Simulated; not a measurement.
# NbCuS2 (NaFeO2 type): one cell, many starting occupations (series 2), part 4 of 4

DFT+U has many self-consistent solutions. How far apart do the states of NbCuS2 (NaFeO2 type) lie when only the starting occupations change? Cell and atoms stay fixed. This structure was made by substitution into a known type, so it needn't be the compound's stable form.

DFT PBE+U (U_eff = 8 eV on Nb d), plane waves, PAW.

**5. Random orbitals: single harmonics, first filling**

Input file input.yaml:

```yaml
crystal:
  lattice:
    - [1.83799371, 1.06116616, 6.67261853]
    - [-1.83799371, 1.06116616, 6.67261853]
    - [0.0, -2.12233232, 6.67261853]
  atoms:
    - { symbol: Cu, position: [0.5, 0.5, 0.5] }
    - { symbol: Nb, position: [0.0, 0.0, 0.0], spin: 2.0 }
    - { symbol: S, position: [0.2667, 0.2667, 0.2667] }
    - { symbol: S, position: [0.7333, 0.7333, 0.7333] }
basis:
  ecutwfc: 420
  ecutrho_ratio: 4
kpoints:
  mp_grid: { grid: [6, 6, 6] }
hamiltonian:
  xc: pbe
  hubbard:
    sites:
      - { site: 1, l: d, u_eff: 8.0, starting_ns: [{ spin: up, occupation_matrix: s1up }, { spin: down, occupation_matrix: s1down }] }
    occupation_matrices:
      s1up:
        matrix:
          - [0.97, 0.0, 0.0, 0.0, 0.0]
          - [0.0, 0.02, 0.0, 0.0, 0.0]
          - [0.0, 0.0, 0.02, 0.0, 0.0]
          - [0.0, 0.0, 0.0, 0.97, 0.0]
          - [0.0, 0.0, 0.0, 0.0, 0.02]
      s1down:
        matrix:
          - [0.02, 0.0, 0.0, 0.0, 0.0]
          - [0.0, 0.02, 0.0, 0.0, 0.0]
          - [0.0, 0.0, 0.02, 0.0, 0.0]
          - [0.0, 0.0, 0.0, 0.02, 0.0]
          - [0.0, 0.0, 0.0, 0.0, 0.02]
    ns_hold: { iters: 12 }
scf:
  occupations: { method: gaussian, width: 0.05 }
  lower_state_search: "off"
  max_iter: 150
output:
  forces: true
  stress: true
  eigenvalues: true
  populations: true
  hubbard: { sites: [{ site: 1, l: d }] }
magnetization:
  spin_polarized: true
```

The typed matrices put 0.97 on the chosen orbitals and 0.02 on the others, and are held for 12 cycles.

Launch:

```sh
dft run input.yaml --threads 2 --pin off --max-ram 3072MiB --backend cpu --events-out ev --progress --plain --runs-dir out
```

What it wrote:

```text
Warning: crystal.symmetry: narrowed to the stabiliser of the occupation matrices — unitary ops 12 → 4; lowered by the specified shell (site 1, l: d); largest admitted image defect 8.9e-16, smallest excluded 7.1e-1 — at a splitting's scale: the group the occupation matrices' own texture admits
Warning: RAYON_NUM_THREADS=2 ignored (pool sized by the plan → 2); use --threads N
basis.fft_grid_basis auto: the FFT boxes are laid along the combinations [[1, 0, -1], [0, 1, -1], [0, 0, 1]] of the cell's own vectors, 3.676, 3.676 and 7.002 Å long. The dense box has 25×25×48 points. Along the cell's own vectors, as sized, it would have 48×48×48, 3.69 times as many. Of the 12 symmetry operations that the crystal satisfies within crystal.symmetry.tolerance (time reversal apart; of a slab, those that keep its plane) the dense box along the cell's own vectors carries 12, and the one as laid loses 8 of those. basis.fft_grid_basis: typed keeps the cell's own vectors: state it where this run's energies or levels are differenced outside the engine with another run's, or held beside a run that keeps those vectors.
Cu: projections on atomic orbitals take those of the free atom [Ne] 3s2 3p6 3d10 4s1, of charge +0.00 (hamiltonian.pseudopotentials.projection_atoms); the dataset's partial waves leave at most 2.0e-6 of an orbital's norm unspanned inside its sphere
Nb: projections on atomic orbitals take those of the free atom [Ar 3d10] 4s2 4p6 4d4 5s1, of charge +0.00 (hamiltonian.pseudopotentials.projection_atoms); the dataset's partial waves leave at most 4.9e-6 of an orbital's norm unspanned inside its sphere
S: projections on atomic orbitals take those of the free atom [Ne] 3s2 3p4, of charge +0.00 (hamiltonian.pseudopotentials.projection_atoms); the dataset's partial waves leave at most 1.6e-7 of an orbital's norm unspanned inside its sphere
Engine: dft, aarch64-unknown-linux-gnu
Pseudopotentials: kind: paw
Pseudopotential: Cu, paw, valence charge 19, recommended cutoff 420 eV (normal), Cu.paw
Pseudopotential: Nb, paw, valence charge 13, recommended cutoff 420 eV (normal), Nb.paw
Pseudopotential: S, paw, valence charge 6, recommended cutoff 420 eV (normal), S.paw
Functional definition: PBE
  parameter kappa = 0.804
  parameter beta = 0.06672455060314922
  exchange = pbe_x(kappa = kappa, mu = beta*pi^2/3)
  correlation = pbe_c(beta = beta)
Crystal: 4 atoms, lattice volume = 78.086 Å³
Basis set: ecut = 420 eV, 1529 PW (Γ), FFT grids on a1−a3, a2−a3, a3, exchange–correlation on 50×50×96 points (8 copies of the dense FFT grid, shifted against one another)
Bands: 28, of which v1, the nominal top of the filled ones, is band 22 counted from 1 (21 counted from 0)
Symmetry: 4 space group operations
k-points: 68 of 216
Non-local potential: Cu, projectors of the file, l = 0: 3, l = 1: 2, l = 2: 3, l = 3: 1
Non-local potential: Nb, projectors of the file, l = 0: 3, l = 1: 2, l = 2: 2, l = 3: 1
Non-local potential: S, projectors of the file, l = 0: 2, l = 1: 2, l = 2: 2
PAW form: soft (Blöchl's): semilocal exchange-correlation on the pseudo side does not see the compensation charge
PAW one-centre angular grid: Cu, 590 points (default); XC on 64 Gauss nodes
PAW one-centre angular grid: Nb, 590 points (default); XC on 64 Gauss nodes
PAW one-centre angular grid: S, 110 points (default); XC on 64 Gauss nodes
Initial density: superposition of atomic densities (chi_scale 0.1, normalization cell, long waves kept (reshape's long-wave potential 0.11 eV rms))
Starting moments: Σ|m| = 2 μB on 1 of 4 sites
Initial wavefunctions: pseudopotential atomic-orbital guess
Functional: x = pbe(κ = 0.804, μ = 0.2195149727645171), c = pbe(β = 0.06672455060314922)
SCF iter   1: F=—  HF=-12975.440493 eV  |F-HF|=—  |Δ(HF+E_count)|=         —  Δρ=5.00e-2 (↑5.00e-2 ↓4.28e-2)  dr2=6.50e0  dr2_m=5.21e-1  M=1.999 μB ∫|m|=2.040 μB  β_m=0.30  ethr=3.10e-3  ⟨swp⟩=5.9  Hψ=16142  notcnv=0
preconditioner: auto → Resta (q_TF=auto, 2.480 Å⁻¹)  ε∞=9.0  [insulator: Δε(μ)=0.097 eV  Ē_g=7.875 eV  σ=0.050 eV  W_gap=0.83  n_scr=22 (ndim 8)  ℏωp=22.2 eV  f_vac=0.000  D(μ)=0.04/eV (n_scr^D=0)  ε∞_Penn≈9.0]
spin=Collinear: Resta preconditioning applied to the charge; magnetization (m = ρ↑ − ρ↓) channel mixes plain (no charge-response kernel on spin).
SCF iter   2: F=—  HF=-12974.756284 eV  |F-HF|=—  |Δ(HF+E_count)|=   6.84e-1  Δρ=3.36e-2 (↑3.36e-2 ↓2.68e-2)  dr2=1.98e0  dr2_m=2.70e-1  M=2.000 μB ∫|m|=2.053 μB  β_m=0.30  ethr=3.10e-3  ⟨swp⟩=2.2  Hψ=6649  notcnv=0  defer=193
SCF iter   3: F=—  HF=-12974.442032 eV  |F-HF|=—  |Δ(HF+E_count)|=   3.14e-1  Δρ=2.09e-2 (↑2.09e-2 ↓1.79e-2)  dr2=8.10e-1  dr2_m=1.38e-1  M=2.000 μB ∫|m|=2.069 μB  β_m=0.30  ethr=3.10e-3  ⟨swp⟩=2.1  Hψ=6390  notcnv=0  defer=194
SCF iter   4: F=—  HF=-12974.344947 eV  |F-HF|=—  |Δ(HF+E_count)|=   9.71e-2  Δρ=1.12e-2 (↑1.06e-2 ↓1.12e-2)  dr2=4.77e-2  dr2_m=6.93e-2  M=2.000 μB ∫|m|=2.084 μB  β_m=0.30  ethr=1.84e-3  ⟨swp⟩=2.1  Hψ=6090  notcnv=0  defer=194
SCF iter   5: F=—  HF=-12974.389806 eV  |F-HF|=—  |Δ(HF+E_count)|=   4.49e-2  Δρ=8.46e-3 (↑8.46e-3 ↓8.45e-3)  dr2=3.37e-2  dr2_m=3.85e-2  M=2.000 μB ∫|m|=2.086 μB  β_m=0.30  ethr=1.08e-4  ⟨swp⟩=2.1  Hψ=7816  notcnv=0  defer=190
SCF iter   6: F=—  HF=-12974.404663 eV  |F-HF|=—  |Δ(HF+E_count)|=   1.49e-2  Δρ=5.51e-3 (↑5.51e-3 ↓5.51e-3)  dr2=4.42e-3  dr2_m=2.04e-2  M=2.000 μB ∫|m|=2.091 μB  β_m=0.30  ethr=7.67e-5  ⟨swp⟩=2.0  Hψ=5053  notcnv=0  defer=190
SCF iter   7: F=—  HF=-12974.415961 eV  |F-HF|=—  |Δ(HF+E_count)|=   1.13e-2  Δρ=4.03e-3 (↑3.97e-3 ↓4.03e-3)  dr2=1.15e-3  dr2_m=1.10e-2  M=2.000 μB ∫|m|=2.095 μB  β_m=0.30  ethr=1.00e-5  ⟨swp⟩=2.0  Hψ=6349  notcnv=0  defer=190
Mixer restart at iter 7: flushing history
spin-set hold released at iteration 7 (site moments contracting): the magnetisation degrees of freedom join the quasi-Newton model from the next iteration; the mixer history was flushed
SCF iter   8: F=—  HF=-12974.422030 eV  |F-HF|=—  |Δ(HF+E_count)|=   6.07e-3  Δρ=2.92e-3 (↑2.86e-3 ↓2.92e-3)  dr2=1.31e-4  dr2_m=5.94e-3  M=2.000 μB ∫|m|=2.098 μB  β_m=0.60  ethr=2.61e-6  ⟨swp⟩=2.1  Hψ=6917  notcnv=0  defer=190
SCF iter   9: F=—  HF=-12974.430639 eV  |F-HF|=—  |Δ(HF+E_count)|=   8.61e-3  Δρ=1.79e-3 (↑1.79e-3 ↓1.76e-3)  dr2=4.94e-3  dr2_m=2.96e-4  M=2.000 μB ∫|m|=2.104 μB  β_m=0.47  ethr=2.99e-7  ⟨swp⟩=3.0  Hψ=9658  notcnv=0  defer=190
[... 12 lines left out ...]
SCF iter  21: F=—  HF=-12976.059943 eV  |F-HF|=—  |Δ(HF+E_count)|=   1.77e-1  Δρ=2.28e-3 (↑2.28e-3 ↓9.87e-4)  dr2=6.72e-3  dr2_m=6.89e-4  M=2.000 μB ∫|m|=2.226 μB  β_m=0.77  ethr=8.03e-11  ⟨swp⟩=6.5  Hψ=17606  notcnv=0  defer=185
SCF iter  22: F=—  HF=-12976.086665 eV  |F-HF|=—  |Δ(HF+E_count)|=   2.67e-2  Δρ=1.19e-3 (↑1.19e-3 ↓9.89e-4)  dr2=2.44e-3  dr2_m=7.32e-5  M=2.000 μB ∫|m|=2.238 μB  β_m=0.83  ethr=8.03e-11  ⟨swp⟩=6.1  Hψ=17045  notcnv=0  defer=195
SCF iter  23: F=—  HF=-12976.087720 eV  |F-HF|=—  |Δ(HF+E_count)|=   1.06e-3  Δρ=1.32e-3 (↑1.32e-3 ↓1.29e-3)  dr2=2.94e-3  dr2_m=2.17e-5  M=2.000 μB ∫|m|=2.237 μB  β_m=0.65  ethr=8.03e-11  ⟨swp⟩=5.1  Hψ=14611  notcnv=0  defer=195
SCF iter  24: F=—  HF=-12976.087073 eV  |F-HF|=—  |Δ(HF+E_count)|=   6.47e-4  Δρ=3.69e-4 (↑3.69e-4 ↓3.33e-4)  dr2=2.04e-4  dr2_m=6.01e-6  M=2.000 μB ∫|m|=2.236 μB  β_m=0.83  ethr=8.03e-11  ⟨swp⟩=5.0  Hψ=13037  notcnv=0  defer=195
SCF iter  25: F=—  HF=-12976.087117 eV  |F-HF|=—  |Δ(HF+E_count)|=   4.36e-5  Δρ=1.05e-4 (↑1.05e-4 ↓8.20e-5)  dr2=1.53e-5  dr2_m=9.90e-7  M=2.000 μB ∫|m|=2.236 μB  β_m=0.91  ethr=8.03e-11  ⟨swp⟩=4.2  Hψ=11380  notcnv=0  defer=195
SCF iter  26: F=—  HF=-12976.087130 eV  |F-HF|=—  |Δ(HF+E_count)|=   1.33e-5  Δρ=2.26e-5 (↑2.26e-5 ↓8.20e-6)  dr2=4.85e-7  dr2_m=9.22e-8  M=2.000 μB ∫|m|=2.235 μB  β_m=0.96  ethr=8.03e-11  ⟨swp⟩=4.0  Hψ=9721  notcnv=0  defer=195
SCF iter  27: F=—  HF=-12976.087132 eV  |F-HF|=—  |Δ(HF+E_count)|=   1.99e-6  Δρ=9.65e-6 (↑9.65e-6 ↓7.53e-6)  dr2=1.35e-7  dr2_m=7.97e-9  M=2.000 μB ∫|m|=2.235 μB  β_m=0.98  ethr=8.03e-11  ⟨swp⟩=3.2  Hψ=7821  notcnv=0  defer=195
iter 28 met the thresholds in force, and the SCF goes on: an eigenvalue changes by 0.61 meV, over its tolerance of 0.50 meV (output.eigenvalues, Limitations)
SCF iter  28: F=-12976.087132 eV  HF=-12976.087132 eV  |F-HF|=2.76e-9  |Δ(HF+E_count)|=   1.45e-7  Δρ=3.16e-6 (↑3.16e-6 ↓2.75e-6)  dr2=1.54e-8  dr2_m=4.90e-10  M=2.000 μB ∫|m|=2.235 μB  β_m=0.99  ethr=8.03e-11  ⟨swp⟩=9.5  Hψ=15011  notcnv=0
SCF iter  29: F=-12976.087132 eV  HF=-12976.087132 eV  |F-HF|=1.02e-10  |Δ(HF+E_count)|=   9.01e-9  Δρ=5.70e-7 (↑5.70e-7 ↓3.50e-7)  dr2=5.17e-10  dr2_m=4.82e-11  M=2.000 μB ∫|m|=2.235 μB  ethr=3.49e-11  ⟨swp⟩=1.9  Hψ=10501  notcnv=0
SCF 1 converged in 29 iterations: F = -12976.087132 eV  dr2 = 5.17e-10
SCF converged after 29 iterations
an eigenvalue changed by more than its tolerance at an iteration that met the thresholds in force, so the SCF went on 1 time: the last check found none over its tolerance
Magnetization: 2.0000 μB (23.0000 up, 21.0000 down)
Absolute magnetization: 2.2442 μB (∫|ρ↑−ρ↓|, with the PAW one-centre terms)
Spin contamination: 0.0280 ħ² per cell (⟨S²⟩ above its minimum at these occupations)
Per-site moments (μB) at R_I (Å): [(0.020719263387633767, 1.203631727010887), (1.3536747883598004, 1.0340073826874052), (-0.03656438523497962, 1.0340073826874052), (-0.0365643852349795, 1.0340073826874054)]
Free energy (F): -12976.087132 eV
Harris-Foulkes:  -12976.087132 eV  (|F-HF|=1.02e-10)
Internal energy: -12976.087132 eV  (E = F + TS)
E sigma→0 (E₀):  -12976.087132 eV
Fermi energy:    10.020653 eV
--- Per-component energies (eV) ---
  E_band       = -618.030925
  E_kinetic    = 912.801044
  E_local      = -6715.845614  (includes V_loc(G=0)·N_el)
  E_nonlocal   = 591.342199
  E_hartree    = 2853.527775
  E_xc         = -456.458152
  E_vxc        = -499.310938  (∫ρ·V_xc dr)
  E_hubbard    = 4.908573  (on-site DFT+U / exact-exchange correction)
  E_vhub       = -4.759030  (the Hubbard potential's part of the band-sum identity)
  E_paw        = -5958.830530  (= ΣΔE_a)
  E_vpaw       = -609.313035  (= ΣTr[D̂ρ^β])
  E_aug_tail   = 0.000291  (compensation charges beyond the density's cutoff)
  E_ewald      = -4207.532718
  E_smearing   = -0.000000  (= −TS)
  E_closure    = -0.000000  (closes the sum)
  Σ components = -12976.087132   (vs F -12976.087132, Δ=0.00e0)
--- Specified on-site occupations, and those of the state reported ---
  electrons in the specified blocks: 2.1000 specified, 3.6440 found
  site 1 (l=d) ↑: largest change of an orbital's occupation 0.6302; electrons 2.0000 specified, 2.8287 found; spectral distance 0.5213
  site 1 (l=d) ↓: largest change of an orbital's occupation 0.2818; electrons 0.1000 specified, 0.8153 found; spectral distance 0.4029
--- Forces (eV/Å), atoms counted from 1 ---
  atom   1  Cu    -0.00000000     0.00000000     0.00000000
  atom   2  Nb     0.00000000     0.00000000     0.00000000
  atom   3  S     -0.00000000    -0.08543961    -2.77031037
  atom   4  S      0.00000000     0.08543961     2.77031037
  max |Σ_I F_I| component: 1.59e-29 eV/Å
--- Stress (GPa, compression-positive) ---
       11.186124      -0.000000      -0.000000
       -0.000000       9.381553       0.277385
       -0.000000       0.277384       3.713085
  P = ⅓ Tr σ = 8.0936 GPa (80.936 kbar)
--- Band table (eV; the first three rows and the last of 136) ---
  k-point 0 ↑: bands = ["-101.0985", "-58.5385", "-58.5320", "-58.5289", "-46.4665", "-22.6795", "-22.6628", "-22.4157", "-4.3295", "-2.7557", "1.9020", "3.6019", "5.7975", "6.7833", "7.1662", "7.7011", "8.4210", "8.4856", "8.5210", "8.5345", "8.5967", "8.5970", "8.6030", "11.0333", "11.8302", "13.5933", "13.9507", "14.0975"]
  k-point 1 ↑: bands = ["-101.0981", "-58.5386", "-58.5321", "-58.5289", "-46.4604", "-22.6999", "-22.6710", "-22.4299", "-4.0281", "-2.7550", "2.2584", "3.1555", "5.8890", "6.1105", "7.0617", "7.6199", "7.9093", "8.1276", "8.5409", "8.5835", "8.5919", "8.7866", "9.0585", "11.4682", "12.4281", "12.7402", "13.6432", "15.2271"]
  k-point 2 ↑: bands = ["-101.0972", "-58.5388", "-58.5323", "-58.5290", "-46.4555", "-22.7469", "-22.6882", "-22.4456", "-3.3732", "-2.7656", "2.1996", "3.4622", "5.0339", "6.0598", "6.5267", "7.2784", "7.5305", "8.1909", "8.4319", "8.7048", "8.7395", "8.8687", "9.0996", "11.2150", "12.9363", "13.6627", "14.2342", "14.9308"]
  k-point 67 ↓: bands = ["-101.0933", "-58.5433", "-58.5279", "-58.5160", "-45.3729", "-21.6319", "-21.5834", "-20.8529", "-4.1073", "-2.9345", "5.3915", "5.7292", "6.2215", "6.3197", "7.8432", "7.8738", "8.4427", "8.5809", "8.5842", "9.1510", "9.1839", "12.5170", "12.8345", "13.4538", "14.0135", "14.5267", "14.6259", "14.7693"]
Occupation matrices written to <dir>
--- Löwdin populations: 4 sites ---
  site symbol       q [e]    m [muB]
     0     Cu     18.4621     0.0450
     1     Nb     12.1979     2.0540
     2      S      6.5727    -0.0671
     3      S      6.5727    -0.0671
  spilling = 0.004422 (of n_electrons = 44.000000)
--- Occupation matrices: 1 shell (run DFT+U table (all-electron-ortho-atomic); ε = 1.27e-3) ---
  Nb1 d_4D: site group D3d (-3m)
  Nb1 d_4D up     Tr n = 2.8287  λ = 0.103 0.368 0.399 0.977 0.982  [xy 0.64 (T2g 1.00) Eg(1.00) | xz 0.64 (Eg 1.00) Eg(1.00) | yz 0.72 (Eg 0.99) Eg(1.00) | z2 0.55 (T2g 1.00) A1g(0.55) | z2 0.45 (T2g 0.99) Eg(0.55)]
  Nb1 d_4D dn     Tr n = 0.8153  λ = 0.065 0.072 0.085 0.292 0.302  [z2 1.00 (T2g 1.00) A1g(1.00) | x2-y2 0.60 (T2g 1.00) Eg(1.00) | xy 0.60 (T2g 1.00) Eg(1.00) | xz 0.60 (Eg 1.00) Eg(1.00) | yz 0.60 (Eg 0.99) Eg(1.00)]
  specified occupation → Nb1 d_4D up: matrix, ‖Δ‖_F = 0.7638, Tr Δ = -0.8287, displaced = 0.6561, d_λ = 0.5213; orbital distance = 0.7520
  specified occupation → Nb1 d_4D dn: matrix, ‖Δ‖_F = 0.4029, Tr Δ = -0.7153, displaced = 0.3577, d_λ = 0.4029; orbital distance = 0.0000
  Tr n, λ and their labels are of the run-group-symmetrised matrices; stabiliser: 4 of 24 elements of G0×{1,Θ} (closed), max defect 1.1e-15 at τ = 2.7e-4
```

Wall time 67 s (2 threads of Arm Neoverse N1, shared host); peak memory 0.62 GiB.

End state: a gap on the mesh of 1.39 eV, pressure 8.1 GPa, moments in spheres Nb 1.35 μB, largest force component 2.77 eV/Å, 4 symmetry operations imposed.

How the shells are filled (orbitals counted by the eigenvalues of the occupation matrices):

```
         shell  channel  electrons  over 0.8  0.2 to 0.8  under 0.2
Nb 4d (atom 2)       up       2.83         2           2          1
Nb 4d (atom 2)     down       0.82         0           2          3
```

**6. All runs side by side**

What follows sums up all 4 parts.

Energies count from the lowest free state and have the smearing extrapolated to zero.

| start | energy (meV/atom) | gap (eV) | pressure (GPa) | largest moment (μB) | SCF cycles | time |
| --- | --- | --- | --- | --- | --- | --- |
| natural orbitals of the symmetric run, filled by rank (earlier series) | 0.0 | 1.18 | 7.9 | 1.36 | 24 | 28 s |
| random orbitals: drawn by pairs, first filling | 0.0 | 1.18 | 7.9 | 1.36 | 39 | 86 s |
| random orbitals: single harmonics, first filling | 16.2 | 1.39 | 8.1 | 1.35 | 29 | 67 s |
| random orbitals: single harmonics, second filling | 95.4 | 1.24 | 7.3 | 0.00 | 55 | 3.3 min |
| from atoms, default search | 181.8 | metal | 7.0 | 1.67 | 24 | 1.7 min |

The 5 free runs end at 4 energies more than 1 meV/atom apart (states closer than that can still differ), spread over 182 meV/atom; the lowest came from «natural orbitals of the symmetric run, filled by rank (earlier series)» and 1 more start. Their gaps on the mesh range from zero to 1.39 eV, so the gap depends on the state reached. The run with the program's default settings ends 182 meV/atom above the lowest one found. So large a U on a 4d or 5d shell is far over usual values; moments found here can be its artefacts. Forces are 2.7 eV/Å or more in the runs compared: the fixed geometry is far from relaxed. The lowest state found need not be the ground state, and the geometry wasn't relaxed for any of them.
